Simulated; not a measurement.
# A Ga vacancy in spinel MgGa2O4, 55 atoms, charge −3

Aim: the barrier for an atom's jump, from a relaxed start and a climbing-image band; single points by other levels frame it (PBEsol and HSE06).

All numbers are computed with an electronic-structure code (PAW, plane waves).

## Step 1: The system as built

55 atoms (8 Mg, 15 Ga, 32 O); a = 8.360 Å, b = 8.360 Å, c = 8.360 Å, α = 90.00°, β = 90.00°, γ = 90.00°. All atoms were shaken off their sites by about 0.02 Å along each axis. Defect site 1: (0.500, 0.500, 0.500).

Steps to follow: (2) PBEsol relaxation at the single k point (¼, ¼, ¼), on 1 × NVIDIA GB300 Max-Q with 8 threads of Arm Neoverse-V2; (3) HSE06 single point at the single k point (¼, ¼, ¼), on 1 × NVIDIA GB300 Max-Q with 8 threads of Arm Neoverse-V2; (4) PBEsol band at the single k point (¼, ¼, ¼), on 1 × NVIDIA GB300 Max-Q with 8 threads of Arm Neoverse-V2; (5) HSE06 single point at the single k point (¼, ¼, ¼), on 1 × NVIDIA GB300 Max-Q with 8 threads of Arm Neoverse-V2.

## Step 2: PBEsol relaxation in the fixed cell

Input file in.yaml:

```yaml
crystal:
  lattice:
    - [8.359967, 0.000000, 0.000000]
    - [0.000000, 8.359967, 0.000000]
    - [0.000000, 0.000000, 8.359967]
  atoms:
    - { symbol: Mg, position: [0.872166, 0.381205, 0.374045] }
    - { symbol: Mg, position: [0.375400, 0.872621, 0.373634] }
    - { symbol: Mg, position: [0.376815, 0.376832, 0.875536] }
    - { symbol: Mg, position: [0.118877, 0.126025, 0.126079] }
    - { symbol: Mg, position: [0.876999, 0.875388, 0.876746] }
    - { symbol: Mg, position: [0.623758, 0.625387, 0.125967] }
    - { symbol: Mg, position: [0.622291, 0.123395, 0.620452] }
    - { symbol: Mg, position: [0.127821, 0.622065, 0.620939] }
    - { symbol: Ga, position: [0.499888, 0.999675, 0.998599] }
    - { symbol: Ga, position: [0.752144, 0.252020, 0.002466] }
    - { symbol: Ga, position: [0.746982, 0.001256, 0.246560] }
    - { symbol: Ga, position: [0.998117, 0.502634, 0.996189] }
    - { symbol: Ga, position: [0.254375, 0.749671, 0.001000] }
    - { symbol: Ga, position: [0.998384, 0.002622, 0.499875] }
    - { symbol: Ga, position: [0.251238, 0.247555, 0.499646] }
    - { symbol: Ga, position: [0.249540, 0.496514, 0.251627] }
    - { symbol: Ga, position: [0.503614, 0.248611, 0.251612] }
    - { symbol: Ga, position: [0.752634, 0.743506, 0.501151] }
    - { symbol: Ga, position: [0.248078, 0.003471, 0.746917] }
    - { symbol: Ga, position: [0.751169, 0.500233, 0.750241] }
    - { symbol: Ga, position: [0.997184, 0.752316, 0.250974] }
    - { symbol: Ga, position: [0.000009, 0.249201, 0.750291] }
    - { symbol: Ga, position: [0.499078, 0.748495, 0.749672] }
    - { symbol: O, position: [0.512242, 0.012213, 0.240706] }
    - { symbol: O, position: [0.738656, 0.240035, 0.244042] }
    - { symbol: O, position: [0.511328, 0.236043, 0.010023] }
    - { symbol: O, position: [0.734086, 0.014271, 0.010601] }
    - { symbol: O, position: [0.008604, 0.507983, 0.244823] }
    - { symbol: O, position: [0.242545, 0.739055, 0.235021] }
    - { symbol: O, position: [0.009739, 0.739342, 0.008799] }
    - { symbol: O, position: [0.237795, 0.509927, 0.011735] }
    - { symbol: O, position: [0.009579, 0.012074, 0.734869] }
    - { symbol: O, position: [0.241450, 0.239717, 0.740577] }
    - { symbol: O, position: [0.014696, 0.236990, 0.509514] }
    - { symbol: O, position: [0.238905, 0.012072, 0.514378] }
    - { symbol: O, position: [0.263064, 0.262897, 0.258255] }
    - { symbol: O, position: [0.491975, 0.491515, 0.265846] }
    - { symbol: O, position: [0.487787, 0.259929, 0.491312] }
    - { symbol: O, position: [0.258794, 0.488267, 0.491123] }
    - { symbol: O, position: [0.515084, 0.509054, 0.737698] }
    - { symbol: O, position: [0.740605, 0.738127, 0.742060] }
    - { symbol: O, position: [0.512087, 0.739139, 0.512031] }
    - { symbol: O, position: [0.737758, 0.510736, 0.507541] }
    - { symbol: O, position: [0.760618, 0.761167, 0.262873] }
    - { symbol: O, position: [0.992965, 0.984174, 0.265195] }
    - { symbol: O, position: [0.992004, 0.761371, 0.487556] }
    - { symbol: O, position: [0.761113, 0.988989, 0.487277] }
    - { symbol: O, position: [0.760311, 0.257979, 0.761075] }
    - { symbol: O, position: [0.985856, 0.490356, 0.762501] }
    - { symbol: O, position: [0.989596, 0.257186, 0.984738] }
    - { symbol: O, position: [0.760569, 0.488468, 0.987812] }
    - { symbol: O, position: [0.266537, 0.762929, 0.765876] }
    - { symbol: O, position: [0.491528, 0.987589, 0.763362] }
    - { symbol: O, position: [0.489789, 0.763270, 0.988434] }
    - { symbol: O, position: [0.260995, 0.988317, 0.990922] }
  symmetry: { detect: false }
kpoints:
  mp_grid: { grid: [1, 1, 1], shift: [0.25, 0.25, 0.25] }
hamiltonian:
  xc: pbesol
total_charge: -3
scf:
  occupations: { method: fermi_dirac, width: 0.01 }
relax:
  f_tol: 0.03
  max_steps: 80
  escape_saddle: false
  adjacent_minimum: "off"
output:
  forces: true
  eigenvalues: true
  populations: true
  charged_corrections: { epsilon: 9.5 }
```

Started as:

```bash
$ dft run in.yaml --threads 8 --pin off --max-ram 118750MiB --runs-dir r --events-out ev --progress --plain --backend cuda --devices 0,
```

The log of this run was not kept. Its report gave:

```tsv
item	value
plane waves	11459
k points	1
bands	290
electrons	470
SCF iterations of the last step	4
free energy (eV)	-89401.2869
E at zero smearing (eV)	-89401.2869
Fermi energy (eV)	9.486
largest force (eV/Å)	0.013 on atom 42
monopole term (eV)	2.315
```

It took 4.2 s on 1 × NVIDIA GB300 Max-Q with 8 threads of Arm Neoverse-V2, shared host; peak host memory 1.9 GiB.

The walk:

```tsv
accepted step	energy change (eV)	largest force component (eV/Å)	SCF cycles
1	0.000	2.682	8
2	-2.546	1.557	6
3	-3.401	0.184	7
4	-3.419	0.011	6
5	-3.419	0.011	4
```

Largest shifts, less the median shift:

```tsv
atom	shift (Å)	dx	dy	dz
O37	0.303	-0.078	-0.068	-0.284
O43	0.272	0.252	0.060	0.081
O40	0.266	0.018	0.075	0.254
O42	0.256	0.043	0.248	0.044
O38	0.243	-0.043	-0.228	-0.072
O39	0.240	-0.226	-0.040	-0.071
Ga15	0.115	0.059	0.097	0.019
Ga20	0.110	-0.081	-0.013	-0.073
```

Distances from the vacant site:

```tsv
atom	before (Å)	after (Å)	own shift (Å)
O39	2.020	2.249	0.238
O37	1.960	2.250	0.302
O42	2.004	2.250	0.250
O38	2.011	2.251	0.248
O43	1.991	2.252	0.274
O40	1.993	2.253	0.266
Ga16	2.949	2.853	0.106
Ga15	2.963	2.855	0.112
```

Spacing of the frontier levels at the single k point (¼, ¼, ¼): 3.95 eV (7.508 to 11.456 eV).

## Step 3: Single point with HSE06

Input file in.yaml:

```yaml
crystal:
  lattice:
    - [8.359967, 0.000000, 0.000000]
    - [0.000000, 8.359967, 0.000000]
    - [0.000000, 0.000000, 8.359967]
  atoms:
    - { symbol: Mg, position: [0.881105, 0.377091, 0.377387] }
    - { symbol: Mg, position: [0.377481, 0.880586, 0.377359] }
    - { symbol: Mg, position: [0.377509, 0.377054, 0.880974] }
    - { symbol: Mg, position: [0.124887, 0.124489, 0.124796] }
    - { symbol: Mg, position: [0.875623, 0.875245, 0.875529] }
    - { symbol: Mg, position: [0.623042, 0.622588, 0.119302] }
    - { symbol: Mg, position: [0.623035, 0.119046, 0.622887] }
    - { symbol: Mg, position: [0.119487, 0.622651, 0.622965] }
    - { symbol: Ga, position: [0.500258, 0.999874, 0.000204] }
    - { symbol: Ga, position: [0.749233, 0.250897, 0.000177] }
    - { symbol: Ga, position: [0.749247, 0.999825, 0.251222] }
    - { symbol: Ga, position: [0.000269, 0.499875, 0.000131] }
    - { symbol: Ga, position: [0.251339, 0.748821, 0.000163] }
    - { symbol: Ga, position: [0.000283, 0.999825, 0.500165] }
    - { symbol: Ga, position: [0.258694, 0.258356, 0.502125] }
    - { symbol: Ga, position: [0.258730, 0.501779, 0.258612] }
    - { symbol: Ga, position: [0.502292, 0.258339, 0.258694] }
    - { symbol: Ga, position: [0.741800, 0.741326, 0.498157] }
    - { symbol: Ga, position: [0.251336, 0.999844, 0.749094] }
    - { symbol: Ga, position: [0.741820, 0.497866, 0.741659] }
    - { symbol: Ga, position: [0.000284, 0.748790, 0.251178] }
    - { symbol: Ga, position: [0.000259, 0.250877, 0.749135] }
    - { symbol: Ga, position: [0.498350, 0.741402, 0.741686] }
    - { symbol: O, position: [0.513582, 0.009611, 0.234267] }
    - { symbol: O, position: [0.743010, 0.239224, 0.239563] }
    - { symbol: O, position: [0.513623, 0.233887, 0.009866] }
    - { symbol: O, position: [0.742165, 0.011273, 0.011627] }
    - { symbol: O, position: [0.009999, 0.513165, 0.234160] }
    - { symbol: O, position: [0.239644, 0.742563, 0.239519] }
    - { symbol: O, position: [0.011713, 0.741750, 0.011568] }
    - { symbol: O, position: [0.234320, 0.513173, 0.009860] }
    - { symbol: O, position: [0.011703, 0.011270, 0.742030] }
    - { symbol: O, position: [0.239640, 0.239224, 0.742887] }
    - { symbol: O, position: [0.010038, 0.233907, 0.513480] }
    - { symbol: O, position: [0.234323, 0.009534, 0.513461] }
    - { symbol: O, position: [0.258547, 0.258148, 0.258431] }
    - { symbol: O, position: [0.482996, 0.482547, 0.232024] }
    - { symbol: O, position: [0.482959, 0.231862, 0.482935] }
    - { symbol: O, position: [0.232150, 0.482617, 0.482855] }
    - { symbol: O, position: [0.517573, 0.517171, 0.768330] }
    - { symbol: O, position: [0.742020, 0.741558, 0.741873] }
    - { symbol: O, position: [0.517589, 0.768035, 0.517465] }
    - { symbol: O, position: [0.768299, 0.517090, 0.517410] }
    - { symbol: O, position: [0.760894, 0.760462, 0.257427] }
    - { symbol: O, position: [0.988872, 0.988393, 0.258278] }
    - { symbol: O, position: [0.990516, 0.765765, 0.486836] }
    - { symbol: O, position: [0.766269, 0.990165, 0.486843] }
    - { symbol: O, position: [0.760905, 0.257095, 0.760791] }
    - { symbol: O, position: [0.990519, 0.486537, 0.766079] }
    - { symbol: O, position: [0.988849, 0.257979, 0.988729] }
    - { symbol: O, position: [0.766252, 0.486529, 0.990433] }
    - { symbol: O, position: [0.257582, 0.760476, 0.760792] }
    - { symbol: O, position: [0.486966, 0.990137, 0.766139] }
    - { symbol: O, position: [0.486968, 0.765855, 0.990494] }
    - { symbol: O, position: [0.258376, 0.988431, 0.988738] }
  symmetry: { detect: false }
kpoints:
  mp_grid: { grid: [1, 1, 1], shift: [0.25, 0.25, 0.25] }
hamiltonian:
  xc: hse06
total_charge: -3
scf:
  occupations: { method: fermi_dirac, width: 0.01 }
output:
  forces: true
  eigenvalues: true
  populations: true
  charged_corrections: { epsilon: 9.5 }
  eigenstates: { kpoints: [[0.25, 0.25, 0.25]], e_range: [-6.0, 6.0], localisation: true }
```

Started as:

```bash
$ dft run in.yaml --threads 8 --pin off --max-ram 118750MiB --runs-dir r --events-out ev --progress --plain --backend cuda --devices 0,
```

Only the run's report was kept, not its log:

```tsv
item	value
plane waves	11459
k points	1
bands	290
electrons	470
SCF iterations	18
outer exchange loops	2
free energy (eV)	-90307.1472
E at zero smearing (eV)	-90307.1472
Fermi energy (eV)	9.261
largest force (eV/Å)	0.128 on atom 29
monopole term (eV)	2.315
```

It took 15 s on 1 × NVIDIA GB300 Max-Q with 8 threads of Arm Neoverse-V2, shared host; peak host memory 2.8 GiB.

Spacing of the frontier levels at the single k point (¼, ¼, ¼): 5.81 eV (6.354 to 12.162 eV).

Frontier states and how far they spread:

```tsv
level (eV)	spin	filling	atoms sharing it	main element	its share	largest atom
-0.44	both	2.00	26.7	O	0.93	–
-0.32	both	2.00	23.1	O	0.92	–
-0.21	both	2.00	10.7	O	0.94	O39 (0.12)
-0.07	both	2.00	8.1	O	0.95	O43 (0.21)
-0.07	both	2.00	8.1	O	0.95	O40 (0.22)
0.00	both	2.00	6.5	O	0.95	O39 (0.26)
0.00	both	2.00	6.5	O	0.95	O37 (0.22)
5.81	both	0.00	53.7	O	0.60	–
```

On these atoms HSE06 leaves forces up to 0.13 eV/Å (on O29), as they were relaxed at another level of theory (and may have been on other k points).

## Step 4: Elastic band between the two sites

Edit in.yaml of step 3 so:

```diff
@@ -65,3 +65,3 @@
 hamiltonian:
-  xc: hse06
+  xc: pbesol
 total_charge: -3
@@ -69,7 +69,62 @@
   occupations: { method: fermi_dirac, width: 0.01 }
-output:
-  forces: true
-  eigenvalues: true
-  populations: true
-  charged_corrections: { epsilon: 9.5 }
-  eigenstates: { kpoints: [[0.25, 0.25, 0.25]], e_range: [-6.0, 6.0], localisation: true }
+neb:
+  images: 5
+  f_tol: 0.06
+  max_iterations: 90
+  relax_end_points: true
+  final_atoms:
+    - { symbol: Mg, position: [0.881105, 0.377091, 0.377387] }
+    - { symbol: Mg, position: [0.377481, 0.880586, 0.377359] }
+    - { symbol: Mg, position: [0.377509, 0.377054, 0.880974] }
+    - { symbol: Mg, position: [0.124887, 0.124489, 0.124796] }
+    - { symbol: Mg, position: [0.875623, 0.875245, 0.875529] }
+    - { symbol: Mg, position: [0.623042, 0.622588, 0.119302] }
+    - { symbol: Mg, position: [0.623035, 0.119046, 0.622887] }
+    - { symbol: Mg, position: [0.119487, 0.622651, 0.622965] }
+    - { symbol: Ga, position: [0.500258, 0.999874, 0.000204] }
+    - { symbol: Ga, position: [0.749233, 0.250897, 0.000177] }
+    - { symbol: Ga, position: [0.749247, 0.999825, 0.251222] }
+    - { symbol: Ga, position: [0.000269, 0.499875, 0.000131] }
+    - { symbol: Ga, position: [0.251339, 0.748821, 0.000163] }
+    - { symbol: Ga, position: [0.000283, 0.999825, 0.500165] }
+    - { symbol: Ga, position: [0.258694, 0.258356, 0.502125] }
+    - { symbol: Ga, position: [0.258730, 0.501779, 0.258612] }
+    - { symbol: Ga, position: [0.502292, 0.258339, 0.258694] }
+    - { symbol: Ga, position: [0.741800, 0.741326, 0.498157] }
+    - { symbol: Ga, position: [0.251336, 0.999844, 0.749094] }
+    - { symbol: Ga, position: [0.741820, 0.497866, 0.741659] }
+    - { symbol: Ga, position: [0.000284, 0.748790, 0.251178] }
+    - { symbol: Ga, position: [0.000259, 0.250877, 0.749135] }
+    - { symbol: Ga, position: [0.500000, 0.500000, 0.500000] }
+    - { symbol: O, position: [0.513582, 0.009611, 0.234267] }
+    - { symbol: O, position: [0.743010, 0.239224, 0.239563] }
+    - { symbol: O, position: [0.513623, 0.233887, 0.009866] }
+    - { symbol: O, position: [0.742165, 0.011273, 0.011627] }
+    - { symbol: O, position: [0.009999, 0.513165, 0.234160] }
+    - { symbol: O, position: [0.239644, 0.742563, 0.239519] }
+    - { symbol: O, position: [0.011713, 0.741750, 0.011568] }
+    - { symbol: O, position: [0.234320, 0.513173, 0.009860] }
+    - { symbol: O, position: [0.011703, 0.011270, 0.742030] }
+    - { symbol: O, position: [0.239640, 0.239224, 0.742887] }
+    - { symbol: O, position: [0.010038, 0.233907, 0.513480] }
+    - { symbol: O, position: [0.234323, 0.009534, 0.513461] }
+    - { symbol: O, position: [0.258547, 0.258148, 0.258431] }
+    - { symbol: O, position: [0.482996, 0.482547, 0.232024] }
+    - { symbol: O, position: [0.482959, 0.231862, 0.482935] }
+    - { symbol: O, position: [0.232150, 0.482617, 0.482855] }
+    - { symbol: O, position: [0.517573, 0.517171, 0.768330] }
+    - { symbol: O, position: [0.742020, 0.741558, 0.741873] }
+    - { symbol: O, position: [0.517589, 0.768035, 0.517465] }
+    - { symbol: O, position: [0.768299, 0.517090, 0.517410] }
+    - { symbol: O, position: [0.760894, 0.760462, 0.257427] }
+    - { symbol: O, position: [0.988872, 0.988393, 0.258278] }
+    - { symbol: O, position: [0.990516, 0.765765, 0.486836] }
+    - { symbol: O, position: [0.766269, 0.990165, 0.486843] }
+    - { symbol: O, position: [0.760905, 0.257095, 0.760791] }
+    - { symbol: O, position: [0.990519, 0.486537, 0.766079] }
+    - { symbol: O, position: [0.988849, 0.257979, 0.988729] }
+    - { symbol: O, position: [0.766252, 0.486529, 0.990433] }
+    - { symbol: O, position: [0.257582, 0.760476, 0.760792] }
+    - { symbol: O, position: [0.486966, 0.990137, 0.766139] }
+    - { symbol: O, position: [0.486968, 0.765855, 0.990494] }
+    - { symbol: O, position: [0.258376, 0.988431, 0.988738] }
```

Started as:

```bash
$ dft run in.yaml --threads 8 --pin off --max-ram 118750MiB --runs-dir r --events-out ev --progress --plain --backend cuda --devices 0,
```

Only the run's report was kept, not its log:

```tsv
item	value
plane waves	11459
k points	1
bands	290
electrons	470
SCF iterations of the last step	6
free energy (eV)	-89400.2647
E at zero smearing (eV)	-89400.2647
Fermi energy (eV)	9.466
largest force (eV/Å)	0.005 on atom 9
```

Run time: 34 s. Hardware: 1 × NVIDIA GB300 Max-Q with 8 threads of Arm Neoverse-V2, shared host; peak host memory 2.3 GiB.

Images of the final band:

```tsv
image	path (Å)	energy (eV)	Ga23: x	y	z (Å)
0	0.00	0.000	4.166	6.198	6.200
1	0.60	0.494	3.942	5.915	5.918
2	1.20	1.022	3.667	5.582	5.585
3	1.84	0.735	3.425	5.240	5.243
4	2.48	1.008	3.635	4.908	4.910
5	3.11	0.524	3.926	4.555	4.557
6	3.75	-0.029	4.166	4.252	4.255
```

At the highest image the nearest atoms to Ga23 are O40 at 1.78 Å, O42 at 1.78 Å, O52 at 1.86 Å, O39 at 2.53 Å, O41 at 2.76 Å.

The barrier read from these images is 1.02 eV, at the single k point (¼, ¼, ¼) in a cell of 55 atoms.

## Step 5: HSE06 single point

Input file in.yaml:

```yaml
crystal:
  lattice:
    - [8.359967, 0.000000, 0.000000]
    - [0.000000, 8.359967, 0.000000]
    - [0.000000, 0.000000, 8.359967]
  atoms:
    - { symbol: Mg, position: [0.878626, 0.374761, 0.375067] }
    - { symbol: Mg, position: [0.374649, 0.888923, 0.367505] }
    - { symbol: Mg, position: [0.374649, 0.367199, 0.889229] }
    - { symbol: Mg, position: [0.127979, 0.125387, 0.125693] }
    - { symbol: Mg, position: [0.876299, 0.872240, 0.872546] }
    - { symbol: Mg, position: [0.622862, 0.624749, 0.122143] }
    - { symbol: Mg, position: [0.622862, 0.121838, 0.625055] }
    - { symbol: Mg, position: [0.093950, 0.618458, 0.618764] }
    - { symbol: Ga, position: [0.504688, 0.990742, 0.991048] }
    - { symbol: Ga, position: [0.749154, 0.249476, 0.999886] }
    - { symbol: Ga, position: [0.749154, 0.999580, 0.249781] }
    - { symbol: Ga, position: [0.002228, 0.498027, 0.004636] }
    - { symbol: Ga, position: [0.256781, 0.746759, 0.000597] }
    - { symbol: Ga, position: [0.002228, 0.004330, 0.498332] }
    - { symbol: Ga, position: [0.262352, 0.263195, 0.506656] }
    - { symbol: Ga, position: [0.262351, 0.506351, 0.263501] }
    - { symbol: Ga, position: [0.503111, 0.256617, 0.256922] }
    - { symbol: Ga, position: [0.748810, 0.744917, 0.502480] }
    - { symbol: Ga, position: [0.256781, 0.000291, 0.747065] }
    - { symbol: Ga, position: [0.748810, 0.502175, 0.745223] }
    - { symbol: Ga, position: [0.000641, 0.751549, 0.248041] }
    - { symbol: Ga, position: [0.000641, 0.247735, 0.751854] }
    - { symbol: Ga, position: [0.438680, 0.667741, 0.668048] }
    - { symbol: O, position: [0.514787, 0.012888, 0.231314] }
    - { symbol: O, position: [0.744376, 0.238131, 0.238437] }
    - { symbol: O, position: [0.514787, 0.231009, 0.013195] }
    - { symbol: O, position: [0.744492, 0.009239, 0.009544] }
    - { symbol: O, position: [0.015019, 0.513348, 0.240715] }
    - { symbol: O, position: [0.237567, 0.743224, 0.241364] }
    - { symbol: O, position: [0.014152, 0.739018, 0.010450] }
    - { symbol: O, position: [0.235914, 0.511641, 0.011659] }
    - { symbol: O, position: [0.014152, 0.010144, 0.739323] }
    - { symbol: O, position: [0.237567, 0.241058, 0.743530] }
    - { symbol: O, position: [0.015018, 0.240409, 0.513654] }
    - { symbol: O, position: [0.235914, 0.011354, 0.511947] }
    - { symbol: O, position: [0.255746, 0.264403, 0.264709] }
    - { symbol: O, position: [0.484691, 0.481505, 0.234287] }
    - { symbol: O, position: [0.484691, 0.233981, 0.481810] }
    - { symbol: O, position: [0.253647, 0.498758, 0.499064] }
    - { symbol: O, position: [0.518222, 0.494225, 0.762399] }
    - { symbol: O, position: [0.754980, 0.734358, 0.734664] }
    - { symbol: O, position: [0.518222, 0.762093, 0.494533] }
    - { symbol: O, position: [0.772564, 0.517024, 0.517330] }
    - { symbol: O, position: [0.763748, 0.761962, 0.257364] }
    - { symbol: O, position: [0.989977, 0.991694, 0.257923] }
    - { symbol: O, position: [0.990980, 0.770739, 0.481679] }
    - { symbol: O, position: [0.766138, 0.992367, 0.487104] }
    - { symbol: O, position: [0.763748, 0.257058, 0.762268] }
    - { symbol: O, position: [0.990980, 0.481373, 0.771045] }
    - { symbol: O, position: [0.989977, 0.257617, 0.991999] }
    - { symbol: O, position: [0.766138, 0.486798, 0.992673] }
    - { symbol: O, position: [0.249240, 0.750463, 0.750768] }
    - { symbol: O, position: [0.482605, 0.001791, 0.763923] }
    - { symbol: O, position: [0.482605, 0.763617, 0.002094] }
    - { symbol: O, position: [0.254844, 0.985082, 0.985388] }
  symmetry: { detect: false }
kpoints:
  mp_grid: { grid: [1, 1, 1], shift: [0.25, 0.25, 0.25] }
hamiltonian:
  xc: hse06
total_charge: -3
scf:
  occupations: { method: fermi_dirac, width: 0.01 }
output:
  forces: true
  eigenvalues: true
  populations: true
  charged_corrections: { epsilon: 9.5 }
  eigenstates: { kpoints: [[0.25, 0.25, 0.25]], e_range: [-6.0, 6.0], localisation: true }
```

Started as:

```bash
$ dft run in.yaml --threads 8 --pin off --max-ram 118750MiB --runs-dir r --events-out ev --progress --plain --backend cuda --devices 0,
```

From the report of the run (the log itself wasn't saved):

```tsv
item	value
plane waves	11459
k points	1
bands	290
electrons	470
SCF iterations	18
outer exchange loops	2
free energy (eV)	-90306.1142
E at zero smearing (eV)	-90306.1142
Fermi energy (eV)	9.246
largest force (eV/Å)	0.202 on atom 52
monopole term (eV)	2.315
```

It took 16 s on 1 × NVIDIA GB300 Max-Q with 8 threads of Arm Neoverse-V2, shared host; peak host memory 2.8 GiB.

Top filled level 6.426 eV, lowest empty level 12.067 eV: 5.64 eV apart at the single k point (¼, ¼, ¼).

The states next to the gap (eigenstates.tsv), from the top filled level:

```tsv
level (eV)	spin	filling	atoms sharing it	main element	its share	largest atom
-0.47	both	2.00	24.4	O	0.92	–
-0.42	both	2.00	15.9	O	0.92	O43 (0.13)
-0.35	both	2.00	10.2	O	0.94	O43 (0.19)
-0.21	both	2.00	11.3	O	0.95	O43 (0.19)
-0.19	both	2.00	7.0	O	0.94	O53 (0.25)
-0.15	both	2.00	4.7	O	0.94	O41 (0.34)
0.00	both	2.00	4.7	O	0.95	O37 (0.32)
5.64	both	0.00	47.2	O	0.60	–
```

## Step 6: Results

```
                   level         time  top filled to lowest empty (eV)
      PBEsol, relaxation  4.2 s (GPU)                             3.95
                   HSE06   15 s (GPU)                             5.81
HSE06, at the band's top   16 s (GPU)                             5.64
```

| quantity | value |
| --- | --- |
| relaxation | 5 recorded steps, 3.42 eV gained |
| largest shift | 0.30 Å (O37) |
| barrier forwards, backwards | 1.02, 1.05 eV |
| jump | Ga by 2.75 Å |
| band iterations | 12 |
| top less start by HSE06 | 1.03 eV |

**What this shows.** The relaxation lowers the energy by 3.42 eV; the largest shift is 0.30 Å (O37). The PBEsol barrier is 1.02 eV forwards and 1.05 eV back, about 40 times kT at 300 K, without charge corrections. The cell's size and k points aren't converged for it. The top is a first-order saddle. On the same two geometries HSE06 gives 1.03 eV. At the same k points, PBEsol gives a spacing 1.86 eV smaller than the 5.81 eV of HSE06. In a defect cell this spacing can involve defect levels, so it need not be the gap.
